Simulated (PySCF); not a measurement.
# C8H10: runs on many settings

Which settings matter for C8H10 (`C=C1C=CC=C1CC`)?

Computed with PySCF 2.14.0, with density-fitted response routines of our own, on a single molecule, in the gas phase or a continuum. Atoms count from 0, in the outputs and in this text.

### Step 1. The starting structure

18 atoms, charge 0, multiplicity 1; geometry from: GFN2-xTB.

Bonds of the start (Å): C0–C1 1.33, C1–C2 1.46, C2–C3 1.34, C3–C4 1.46, C4–C5 1.35, C5–C6 1.49, C6–C7 1.53, C5–C1 1.47, C0–H8 1.08, C0–H9 1.08, C2–H10 1.07, C3–H11 1.08, C4–H12 1.08, C6–H13 1.09, C6–H14 1.09, C7–H15 1.09, C7–H16 1.09, C7–H17 1.09.

### Step 2. TDDFT and polarisability: LDA/STO-3G

What the job is given:

```
{"job": {"kind": "uv", "xc": "LDA", "basis": "STO-3G", "nstates": 6, "ntriplets": 5, "tda": true, "scf": {"aux": "def2-universal-jkfit"}}, "charge": 0, "multiplicity": 1}
C      0.903524     1.895388    -0.250255
C      1.029160     0.578863    -0.079691
C      2.227531    -0.220830    -0.334226
C      1.949431    -1.499375    -0.032915
C      0.571105    -1.590243     0.426209
C      0.008603    -0.366907     0.406839
C     -1.390933     0.006287     0.759534
C     -2.255489     0.168308    -0.494024
H     -0.013812     2.416980    -0.032801
H      1.722033     2.495016    -0.613890
H      3.152173     0.188673    -0.695323
H      2.610211    -2.344687    -0.107008
H      0.101678    -2.507995     0.734106
H     -1.820926    -0.772713     1.392707
H     -1.395240     0.941913     1.323897
H     -3.271140     0.444822    -0.219437
H     -2.288370    -0.765642    -1.050250
H     -1.848297     0.938459    -1.145130
```

With the program's defaults for keys left out, this is: TDA LDA/STO-3G, vertical, gas phase, core orbitals frozen in the response.

Run with:

```bash
$ OMP_NUM_THREADS=1 python probes_run.py task.json out
```

The driver reads the jobs from task.json and runs them one after another.

The log of the run:

```text
final grid: 143384 points
cycle   1  E = -304.1210023704  dE =  9.745e-01  |g| = 2.813e-01  |ddm| = 5.778e+00
cycle   2  E = -304.0966564300  dE =  2.435e-02  |g| = 3.753e-01  |ddm| = 9.303e-01
cycle   3  E = -304.1313114775  dE = -3.466e-02  |g| = 2.231e-01  |ddm| = 7.554e-01
cycle   4  E = -304.1488519434  dE = -1.754e-02  |g| = 2.904e-02  |ddm| = 3.153e-01
cycle   5  E = -304.1490259668  dE = -1.740e-04  |g| = 1.778e-02  |ddm| = 5.431e-02
cycle   6  E = -304.1491194951  dE = -9.353e-05  |g| = 4.257e-03  |ddm| = 2.480e-02
cycle   7  E = -304.1491253250  dE = -5.830e-06  |g| = 7.018e-04  |ddm| = 6.233e-03
cycle   8  E = -304.1491254720  dE = -1.471e-07  |g| = 2.713e-04  |ddm| = 1.444e-03
cycle   9  E = -304.1491254960  dE = -2.392e-08  |g| = 4.871e-05  |ddm| = 4.325e-04
cycle  10  E = -304.1491254968  dE = -7.899e-10  |g| = 9.097e-06  |ddm| = 6.944e-05
converged SCF energy = -304.1491254968

Static polarisability (au): isotropic 45.618, principal 17.581 51.328 67.945

Singlet excitations
state   eV       nm        f      main configurations
  1   3.5643    347.9   0.02244   H->L 0.94
  2   6.1410    201.9   0.00293   H-2->L 0.96
  3   6.4494    192.2   0.07520   H-3->L 0.58, H-1->L 0.20, H->L+1 0.10
  4   6.4885    191.1   0.10756   H-3->L 0.41, H-1->L 0.26, H->L+1 0.16
  5   7.1318    173.8   0.00624   H-5->L 0.70, H-4->L 0.23
  6   7.3675    168.3   0.02396   H-6->L 0.71, H-4->L 0.13

Triplet excitations (Tamm-Dancoff, eV): 2.3856 3.6870 5.9417 6.2433 6.3108
```

Run time: 5.7 s. Hardware: 1 thread of Arm Neoverse V1, shared host.

Frontier orbitals and where they lie:

```tsv
orbital	eV	atoms
HOMO−3	-6.62	C6 21 %, C5 15 %, C4 13 %
HOMO−2	-6.28	C1 19 %, C5 16 %, C6 12 %
HOMO−1	-4.58	C0 37 %, C3 21 %, C1 20 %
HOMO	-2.99	C2 32 %, C5 31 %, C4 18 %
LUMO	-0.24	C0 39 %, C3 13 %, C5 12 %
LUMO+1	4.32	C4 36 %, C3 31 %, C5 18 %
LUMO+2	4.79	C1 40 %, C2 24 %, C0 13 %
```

With each of the 6 states as a Gaussian band of 0.4 eV half-width at 1/e, the curve within the window shown has maxima at 348 nm (ε 910), 192 nm (ε 7,500) L/(mol cm). Beyond the last state computed it falls off for lack of states. The curve at chosen wavelengths:

nm, ε (L/mol/cm) and a bar:
```
      162        596 ##
      172       1315 #####
      182       3727 ###############
      193       7401 ##############################
      203       3477 ##############
      213        627 ###
      223         60 
      234          3 
      244          0 
      254          0 
      264          0 
      275          3 
      285         18 
      295         69 
      305        185 #
      316        399 ##
      326        629 ###
      336        819 ###
      346        906 ####
      357        865 ####
      367        737 ###
      377        570 ##
      387        408 ##
      398        261 #
      408        164 #
      418         99
```

Further results of this job:

```tsv
property	computed
dipole moment (D)	0.86
polarisability (Å³)	6.76
HOMO–LUMO gap (eV)	2.75
−ε(HOMO) (eV)	2.99
```

### Step 3. Spin-spin couplings: PBE0/3-21G

Settings changed since step 2:

```diff
@@ -1,2 +1,2 @@
-{"job": {"kind": "uv", "xc": "LDA", "basis": "STO-3G", "nstates": 6, "ntriplets": 5, "tda": true, "scf": {"aux": "def2-universal-jkfit"}}, "charge": 0, "multiplicity": 1}
+{"job": {"kind": "j", "xc": "PBE0", "basis": "3-21G", "scf": {"max_cycle": 59}}, "charge": 0, "multiplicity": 1}
 C      0.903524     1.895388    -0.250255
```

Method: PBE0/3-21G indirect spin-spin coupling, non-relativistic, gas phase.

The log of the run:

```text
final grid: 143384 points
cycle   1  E = -308.7070517778  dE =  1.090e+00  |g| = 3.249e-01  |ddm| = 4.361e+00
cycle   2  E = -308.7084431735  dE = -1.391e-03  |g| = 3.207e-01  |ddm| = 8.692e-01
cycle   3  E = -308.7354916043  dE = -2.705e-02  |g| = 9.329e-02  |ddm| = 5.059e-01
cycle   4  E = -308.7377403348  dE = -2.249e-03  |g| = 3.119e-02  |ddm| = 1.274e-01
cycle   5  E = -308.7379859266  dE = -2.456e-04  |g| = 1.091e-02  |ddm| = 4.283e-02
cycle   6  E = -308.7380168212  dE = -3.089e-05  |g| = 1.856e-03  |ddm| = 1.350e-02
cycle   7  E = -308.7380177004  dE = -8.792e-07  |g| = 4.646e-04  |ddm| = 2.959e-03
cycle   8  E = -308.7380177583  dE = -5.794e-08  |g| = 8.824e-05  |ddm| = 7.723e-04
cycle   9  E = -308.7380177599  dE = -1.604e-09  |g| = 5.452e-05  |ddm| = 1.711e-04
cycle  10  E = -308.7380177607  dE = -8.232e-10  |g| = 9.851e-06  |ddm| = 7.493e-05
converged SCF energy = -308.7380177607

Indirect spin-spin couplings (Hz)
  i      j    bonds     total        FC       PSO       DSO        SD
  0 C    1 C    1     61.155    67.475    -6.546     0.225         -
  0 C    2 C    2     -3.666    -3.892     0.252    -0.027         -
  0 C    3 C    3      7.978     7.716     0.356    -0.094         -
  0 C    4 C    3      5.353     4.964     0.480    -0.092         -
  0 C    5 C    2     -2.212    -2.591     0.386    -0.007         -
  0 C    6 C    3      0.600     0.620    -0.031     0.011         -
  0 C    8 H    1    118.065   117.280     0.017     0.768         -
  0 C    9 H    1    119.410   118.663     0.022     0.724         -
  0 C   10 H    3      1.962     2.098    -0.055    -0.081         -
  0 C   11 H    4     -1.864    -1.654     0.187    -0.396         -
  0 C   12 H    4     -1.097    -0.914     0.224    -0.407         -
  0 C   13 H    4     -0.564    -0.354     0.104    -0.314         -
  0 C   17 H    5      0.244     0.107    -0.144     0.281         -
  1 C    2 C    1     46.956    48.290    -1.625     0.291         -
  1 C    3 C    2     -0.505    -0.397    -0.140     0.032         -
  1 C    4 C    2      1.489     1.614    -0.167     0.042         -
  1 C    5 C    1     44.830    46.093    -1.597     0.333         -
  1 C    6 C    2      0.972     1.028    -0.081     0.024         -
  1 C    7 C    3      0.454     0.446    -0.003     0.012         -
  1 C    8 H    2     -7.636    -5.936    -1.405    -0.295         -
  1 C    9 H    2     -7.338    -5.639    -1.381    -0.318         -
  1 C   10 H    2      1.652     2.169    -0.306    -0.211         -
  1 C   11 H    3      8.256     8.683     0.047    -0.474         -
  1 C   12 H    3      7.509     7.921     0.051    -0.464         -
  1 C   13 H    3      4.349     4.561     0.111    -0.324         -
  1 C   14 H    3      1.677     1.737    -0.200     0.140         -
  1 C   15 H    4     -0.285    -0.132     0.074    -0.228         -
  2 C    3 C    1     68.179    74.196    -6.242     0.226         -
  2 C    4 C    2     -5.481    -5.493     0.007     0.005         -
  2 C    5 C    2     11.927    12.103    -0.214     0.038         -
  2 C    6 C    3     -0.554    -0.456    -0.033    -0.066         -
  2 C    7 C    4      2.819     2.847     0.013    -0.041         -
  2 C    8 H    3      8.592     8.910     0.112    -0.430         -
  2 C    9 H    3      5.937     5.891    -0.011     0.057         -
  2 C   10 H    1    121.713   120.298     0.400     1.015         -
  2 C   11 H    2     -5.777    -4.246    -1.060    -0.472         -
  2 C   12 H    3      5.583     6.058     0.066    -0.540         -
  2 C   13 H    4      0.571     0.799     0.081    -0.309         -
  2 C   14 H    4      1.864     2.031     0.072    -0.239         -
  2 C   15 H    5      0.408     0.560     0.109    -0.262         -
  2 C   16 H    5     -0.274    -0.189     0.036    -0.121         -
  2 C   17 H    5     -0.251    -0.188     0.015    -0.078         -
  3 C    4 C    1     50.852    52.312    -1.710     0.250         -
  3 C    5 C    2     -4.967    -4.963    -0.027     0.023         -
  3 C    6 C    3      4.474     4.532     0.010    -0.068         -
  3 C    7 C    4     -2.715    -2.692     0.020    -0.044         -
  3 C    8 H    4     -2.150    -1.945     0.160    -0.366         -
  3 C    9 H    4     -2.309    -2.195     0.190    -0.304         -
  3 C   10 H    2     -5.620    -4.059    -1.080    -0.481         -
  3 C   11 H    1    117.648   116.398     0.293     0.956         -
  3 C   12 H    2     -0.678    -0.122    -0.265    -0.291         -
  3 C   13 H    4     -1.089    -0.919     0.070    -0.239         -
  3 C   14 H    4     -2.254    -2.049     0.090    -0.296         -
  3 C   15 H    5     -0.436    -0.273     0.098    -0.261         -
  3 C   16 H    5      0.165     0.228     0.011    -0.074         -
  4 C    5 C    1     69.209    75.185    -6.256     0.279         -
  4 C    6 C    2     -2.146    -1.893    -0.242    -0.011         -
  4 C    7 C    3      5.143     5.129     0.036    -0.022         -
  4 C    8 H    4     -1.554    -1.423     0.181    -0.313         -
  4 C    9 H    4     -1.491    -1.295     0.165    -0.360         -
  4 C   10 H    3      8.615     9.085     0.063    -0.533         -
  4 C   11 H    2     -0.746    -0.188    -0.266    -0.292         -
  4 C   12 H    1    117.758   116.391     0.332     1.035         -
  4 C   13 H    3      4.066     4.268    -0.320     0.117         -
  4 C   14 H    3      6.704     6.958     0.102    -0.357         -
  4 C   15 H    4      0.590     0.743     0.118    -0.271         -
  4 C   16 H    4     -0.346    -0.401    -0.061     0.117         -
  4 C   17 H    4     -0.523    -0.454     0.102    -0.171         -
  5 C    6 C    1     39.805    40.312    -0.792     0.285         -
  5 C    7 C    2     -6.214    -6.123    -0.139     0.049         -
  5 C    8 H    3      4.423     4.376    -0.055     0.101         -
  5 C    9 H    3      7.252     7.523     0.119    -0.389         -
  5 C   10 H    3     -0.324     0.063     0.067    -0.453         -
  5 C   11 H    3      5.626     6.086     0.027    -0.487         -
  5 C   12 H    2     -5.425    -3.918    -1.175    -0.332         -
  5 C   13 H    2     -5.524    -5.370    -0.216     0.062         -
  5 C   14 H    2     -8.505    -8.507    -0.080     0.082         -
  5 C   15 H    3      6.007     6.207     0.125    -0.325         -
  5 C   16 H    3      1.848     1.717    -0.046     0.177         -
  5 C   17 H    3      2.122     2.021    -0.084     0.184         -
  6 C    7 C    1     29.445    29.151     0.099     0.194         -
  6 C    9 H    4     -0.435    -0.252     0.102    -0.285         -
  6 C   10 H    4      0.762     0.979     0.115    -0.332         -
  6 C   11 H    4     -0.239    -0.039     0.122    -0.321         -
  6 C   12 H    3      2.881     2.956    -0.062    -0.013         -
  6 C   13 H    1    105.472   103.486     0.994     0.992         -
  6 C   14 H    1    104.569   102.530     1.023     1.016         -
  6 C   15 H    2     -3.364    -3.380     0.156    -0.140         -
  6 C   16 H    2     -4.138    -4.168     0.142    -0.112         -
  6 C   17 H    2     -4.075    -4.113     0.141    -0.103         -
  7 C    8 H    5      0.284     0.188    -0.084     0.179         -
  7 C   10 H    5     -1.382    -1.252     0.092    -0.222         -
  7 C   11 H    5      0.595     0.724     0.093    -0.222         -
  7 C   12 H    4     -1.993    -1.941     0.039    -0.091         -
  7 C   13 H    2     -4.539    -4.553     0.168    -0.153         -
  7 C   14 H    2     -4.955    -4.990     0.177    -0.141         -
  7 C   15 H    1     96.112    94.239     1.155     0.719         -
  7 C   16 H    1    101.054    99.250     1.055     0.750         -
  7 C   17 H    1     99.923    98.079     1.068     0.776         -
  8 H    9 H    2     -6.235    -4.505     1.364    -3.094         -
  8 H   10 H    4     -1.956    -0.871     0.507    -1.592         -
  8 H   11 H    5      0.691     1.631     0.506    -1.445         -
  8 H   13 H    5     -0.439     0.090     0.418    -0.946         -
  8 H   14 H    5      1.188    -0.105    -1.012     2.305         -
  8 H   16 H    6     -0.379     0.004     0.242    -0.625         -
  8 H   17 H    6      1.201     0.008    -0.867     2.060         -
  9 H   11 H    5      0.376     1.105     0.417    -1.147         -
  9 H   12 H    5      0.490     1.432     0.524    -1.465         -
  9 H   13 H    5     -0.813     0.068     0.555    -1.436         -
  9 H   14 H    5     -0.568     0.028     0.250    -0.846         -
  9 H   15 H    6     -0.629    -0.031     0.375    -0.973         -
  9 H   16 H    6     -0.611    -0.004     0.350    -0.957         -
  9 H   17 H    6     -0.239    -0.006     0.075    -0.308         -
 10 H   11 H    3      5.143     6.047     0.133    -1.038         -
 10 H   12 H    4     -1.278     0.093     0.677    -2.048         -
 10 H   13 H    5     -0.707     0.117     0.520    -1.344         -
 10 H   14 H    5     -1.499    -0.837     0.425    -1.087         -
 10 H   15 H    6     -0.777    -0.180     0.415    -1.013         -
 10 H   16 H    6     -0.411     0.080     0.299    -0.790         -
 10 H   17 H    6     -0.260     0.095     0.216    -0.570         -
 11 H   12 H    3      2.279     2.692     0.235    -0.647         -
 11 H   13 H    5     -0.388     0.204     0.378    -0.970         -
 11 H   15 H    6     -0.420     0.168     0.398    -0.985         -
 11 H   16 H    6     -0.397    -0.053     0.197    -0.541         -
 11 H   17 H    6     -0.614    -0.065     0.312    -0.861         -
 12 H   14 H    4     -2.420    -1.595     0.514    -1.339         -
 12 H   15 H    5     -0.707    -0.250     0.328    -0.785         -
 12 H   16 H    5      0.378     0.145    -0.238     0.471         -
 12 H   17 H    5     -0.455     0.147     0.382    -0.984         -
 13 H   14 H    2    -13.531   -12.586     0.904    -1.850         -
 13 H   15 H    3      2.322     2.609     0.095    -0.382         -
 13 H   16 H    3      3.076     3.321     0.072    -0.316         -
 13 H   17 H    3      9.066    10.674     1.059    -2.667         -
 14 H   15 H    3      2.539     2.766     0.079    -0.307         -
 14 H   16 H    3      8.882    10.471     1.083    -2.672         -
 14 H   17 H    3      2.806     3.030     0.085    -0.310         -
 15 H   16 H    2    -13.710   -12.288     1.024    -2.446         -
 15 H   17 H    2    -13.610   -12.229     1.010    -2.391         -
 16 H   17 H    2    -14.012   -12.698     0.912    -2.226         -
```

Wall time 14 s (1 thread of Arm Neoverse V1, shared host); peak memory 0.57 GiB.


### Step 4. NMR shieldings: OLYP/pcSseg-1 in cyclohexane

Settings changed since step 3:

```diff
@@ -1,2 +1,2 @@
-{"job": {"kind": "j", "xc": "PBE0", "basis": "3-21G", "scf": {"max_cycle": 59}}, "charge": 0, "multiplicity": 1}
+{"job": {"kind": "nmr", "xc": "OLYP", "basis": "pcSseg-1", "solvent": "cyclohexane", "pop": false, "scf": {"guess": "huckel"}}, "charge": 0, "multiplicity": 1}
 C      0.903524     1.895388    -0.250255
```

Method: GIAO OLYP/pcSseg-1 NMR shielding, non-relativistic, IEF-PCM cyclohexane.

The log of the run:

```text
final grid: 143384 points
cycle   1  E = -308.1396399918  dE = -8.848e-01  |g| = 3.032e+00  |ddm| = 5.583e+00
cycle   2  E = -297.0854481862  dE =  1.105e+01  |g| = 5.856e+00  |ddm| = 3.833e+01
cycle   3  E = -309.9727961322  dE = -1.289e+01  |g| = 1.567e+00  |ddm| = 3.818e+01
cycle   4  E = -310.2941899101  dE = -3.214e-01  |g| = 1.122e+00  |ddm| = 2.865e+00
cycle   5  E = -310.6270477932  dE = -3.329e-01  |g| = 3.120e-01  |ddm| = 1.267e+00
cycle   6  E = -310.6350025936  dE = -7.955e-03  |g| = 2.555e-01  |ddm| = 4.728e-01
cycle   7  E = -310.6518596602  dE = -1.686e-02  |g| = 8.429e-02  |ddm| = 2.871e-01
cycle   8  E = -310.6537455218  dE = -1.886e-03  |g| = 2.603e-02  |ddm| = 9.508e-02
cycle   9  E = -310.6539101641  dE = -1.646e-04  |g| = 1.097e-02  |ddm| = 3.286e-02
cycle  10  E = -310.6539403212  dE = -3.016e-05  |g| = 2.865e-03  |ddm| = 1.119e-02
cycle  11  E = -310.6539421832  dE = -1.862e-06  |g| = 1.270e-03  |ddm| = 4.416e-03
cycle  12  E = -310.6539426170  dE = -4.338e-07  |g| = 1.949e-04  |ddm| = 1.450e-03
cycle  13  E = -310.6539426258  dE = -8.831e-09  |g| = 5.223e-05  |ddm| = 2.360e-04
cycle  14  E = -310.6539426264  dE = -5.493e-10  |g| = 2.540e-05  |ddm| = 9.331e-05
converged SCF energy = -310.6539426264

GIAO shielding tensors (ppm)
atom      isotropic    diamagn.    paramagn.     s11        s22        s33       span
  0 C       60.588     254.489    -193.901    -26.375     43.941    164.198    190.573
  1 C       30.862     256.720    -225.858    -63.685     19.482    136.788    200.473
  2 C       60.756     247.168    -186.411    -28.407     73.714    136.962    165.369
  3 C       50.477     251.726    -201.249    -45.542     53.042    143.932    189.474
  4 C       53.665     248.763    -195.098    -31.518     63.703    128.810    160.328
  5 C       42.765     258.717    -215.952    -54.405     40.999    141.702    196.107
  6 C      156.179     245.452     -89.274    141.876    158.732    167.928     26.053
  7 C      160.649     246.415     -85.766    148.020    150.520    183.408     35.388
  8 H       25.540      33.000      -7.460     23.137     23.908     29.576      6.439
  9 H       25.653      29.287      -3.634     24.006     24.441     28.511      4.504
 10 H       25.698      32.187      -6.489     24.849     25.306     26.939      2.090
 11 H       25.274      31.274      -5.999     24.324     24.727     26.773      2.449
 12 H       25.475      34.114      -8.640     23.435     24.509     28.481      5.046
 13 H       29.201      30.503      -1.302     24.832     28.597     34.175      9.343
 14 H       28.973      31.259      -2.286     25.468     27.928     33.522      8.054
 15 H       30.388      28.371       2.017     26.759     27.102     37.303     10.544
 16 H       30.734      30.492       0.242     27.132     29.537     35.534      8.402
 17 H       30.581      31.466      -0.886     26.302     30.691     34.749      8.447
```

Run time: 26 s. Hardware: 1 thread of Arm Neoverse V1, shared host; peak memory 0.82 GiB.

The references, computed at this level on geometries of the same kind, shield at (ppm): 1H TMS 31.73, 13C TMS 183.6. Their shielding less the atom's gives the shift. The references are single molecules in the same continuum. Atoms listed in one row are averaged.

```tsv
atoms	environment	σ (ppm)	δ (ppm)
C1	fully substituted alkene carbon	30.9	152.8
C5	fully substituted alkene carbon	42.8	140.9
C3	alkene CH	50.5	133.2
C4	alkene CH	53.7	130.0
C0	terminal =CH2 carbon	60.6	123.1
C2	alkene CH	60.8	122.9
C6	allylic sp3 CH2	156.2	27.5
C7	methyl carbon	160.6	23.0
H11	hydrogen on an alkene CH	25.27	6.46
H12	hydrogen on an alkene CH	25.47	6.26
H8	hydrogen on a terminal =CH2 carbon	25.54	6.19
H9	hydrogen on a terminal =CH2 carbon	25.65	6.08
H10	hydrogen on an alkene CH	25.70	6.04
H13, H14	hydrogen on an allylic sp3 CH2	29.09	2.65
H15, H16, H17	hydrogen on a methyl carbon	30.57	1.17
```

Ring of atoms C1, C2, C3, C4, C5: NICS(0) 2.4, NICS(1) -1.9, NICS(1)zz 1.0 ppm (means of both faces).

(Continued in part 2 of 2.)
